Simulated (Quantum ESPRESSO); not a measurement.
## TaTiSe4: equation of state with PBE

Crystal: TaTiSe4.

```
Ti Ta Se
1.0
     4.12832   -4.19955    0.00000
     4.12832    4.19955    0.00000
     0.00000    0.00000    3.85893
Ti Ta Se
1 1 4
Direct
  0.00000 0.00000 0.00000
  0.50000 0.50000 0.50000
  0.69180 0.69180 0.00000
  0.79844 0.20156 0.50000
  0.20156 0.79844 0.50000
  0.30820 0.30820 0.00000
```

The cell was built by a generator and needn't be a form met in nature.

```json
{"Program": "Quantum ESPRESSO 7.5", "Task": "equation of state", "Functional": "PBE", "Potentials or basis": "GBRV 1.5 PBE", "Cutoff": "612 eV", "Density cutoff": "4898 eV", "k mesh": "4 × 4 × 5", "Occupations": "fermi-dirac, width 0.1 eV", "Spin": "no spin polarisation"}
```

* Equilibrium volume: 23.83 Å³/atom (rough: see the caveat)
* Bulk modulus at fixed shape and positions: 88 GPa (rough)

Energy against volume, from the lowest point:
```tsv
volume (Å³/atom)	energy (meV/atom)
20.963	117.02
21.409	80.32
21.855	51.41
22.301	29.55
22.747	14.10
23.639	0.00
```

All runs of the series together: 20 min on 1 thread of Intel(R) Xeon(R) Platinum 8175M CPU @ 2.50GHz (Skylake/Cascade Lake), on a shared host.

Caveat: the minimum lies near or beyond the end of the volumes run; the cell was scaled at fixed shape and fractional positions, which overstates the stiffness of a crystal with free parameters, most of all of layers and chains. Spin-orbit coupling is left out, which matters for the levels of Ta.
